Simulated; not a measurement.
**InCu: from a guess to a relaxed structure**

The task: take a trial cell of InCu to zero force and stress.

Method: DFT PBE, scalar-relativistic, plane waves, PAW.

## Step 1: The system as given

Symmetry: Fm-3m, No. 225, cubic system. Conventional cell: a = 4.986 Å, b = 4.986 Å, c = 4.986 Å, α = 90.00°, β = 90.00°, γ = 90.00°. In (site symmetry m-3m) has 6 Cu at 2.49 Å in its first shell of neighbours. Cu (site symmetry m-3m) is surrounded by 6 In at 2.49 Å.

As a file:

```
CELL_PARAMETERS angstrom
0.00000 2.49310 2.49310
2.49310 0.00000 2.49310
2.49310 2.49310 0.00000
ATOMIC_POSITIONS crystal
In 0.50000 0.50000 0.50000
Cu 0.00000 0.00000 0.00000
```

The cell is invented: species swapped into a database cell of WN (Fm-3m, No. 225), with Cu on the W sites and In on the N sites. Lengths come from tabulated atomic sizes and are only a guess.

## Step 2: A first look at the guess

File input.yaml:

```yaml
crystal:
  lattice:
    - [0.0, 2.49310266, 2.49310266]
    - [2.49310266, 0.0, 2.49310266]
    - [2.49310266, 2.49310266, 0.0]
  atoms:
    - { symbol: In, position: [0.5, 0.5, 0.5] }
    - { symbol: Cu, position: [0.0, 0.0, 0.0] }
basis:
  ecutwfc: 420
kpoints:
  mp_grid: { grid: [6, 6, 6] }
hamiltonian:
  xc: pbe
scf:
  occupations: { method: gaussian, width: 0.1 }
  lower_state_search: "off"
output:
  forces: true
  stress: true
  eigenvalues: true
```

Command:

```sh
$ dft run input.yaml --threads 1 --pin off --max-ram 2560MiB --backend cpu --events-out ev --progress --plain --runs-dir out
```

What it wrote (excerpt; [...] marks lines left out):

```text
Warning: RAYON_NUM_THREADS=1 ignored (pool sized by the plan → 1); use --threads N
[...]
Pseudopotentials: kind: paw
Pseudopotential: In, paw, valence charge 13, recommended cutoff 420 eV (normal), In.paw
Pseudopotential: Cu, paw, valence charge 19, recommended cutoff 420 eV (normal), Cu.paw
Functional definition: PBE
[...]
Crystal: 2 atoms, lattice volume = 30.992 Å³
Basis set: ecut = 420 eV, 609 PW (Γ), exchange–correlation on 48×48×48 points (8 copies of the dense FFT grid, shifted against one another)
Bands: 20, of which v1, the nominal top of the filled ones, is band 16 counted from 1 (15 counted from 0)
Symmetry: 48 space group operations
Space group: Fm-3m (ITA 225), of the structure as read, at distance tolerance 3.1e-5 Å
[...]
SCF converged after 6 iterations
Free energy (F): -12221.741897 eV
[...]
E sigma→0 (E₀):  -12221.739967 eV
Entropy (-TS):   -0.003860 eV (-1.930 meV/atom)
Fermi energy:    15.925698 eV
[...]
--- Forces (eV/Å), atoms counted from 1 ---
  atom   1  In     0.00000000    -0.00000000     0.00000000
  atom   2  Cu    -0.00000000    -0.00000000    -0.00000000
[...]
--- Stress (GPa, compression-positive) ---
       33.048041      -0.000000       0.000000
        0.000000      33.048041      -0.000000
        0.000000      -0.000000      33.048041
  P = ⅓ Tr σ = 33.0480 GPa (330.480 kbar)
--- Band table (eV; the first three rows and the last of 16) ---
  k-point 0: bands = ["-97.5389", "-54.9236", "-54.9236", "-54.9236", "1.0179", "1.0179", "1.0982", "1.0982", "1.0982", "4.8135", "12.2133", "12.2133", "12.2133", "12.4495", "12.4495", "21.9567", "21.9567", "21.9567", "25.2791", "27.7031"]
[...]
```

It took 0.79 s on 1 thread of Arm Neoverse V2, shared host; peak memory 0.28 GiB.

The probe gives pressure 33.0 GPa, largest force 0.00 eV/Å, gap on this mesh none (metal). A guess like this is first relaxed loosely on the coarse mesh.

[end of part 1 of 3]
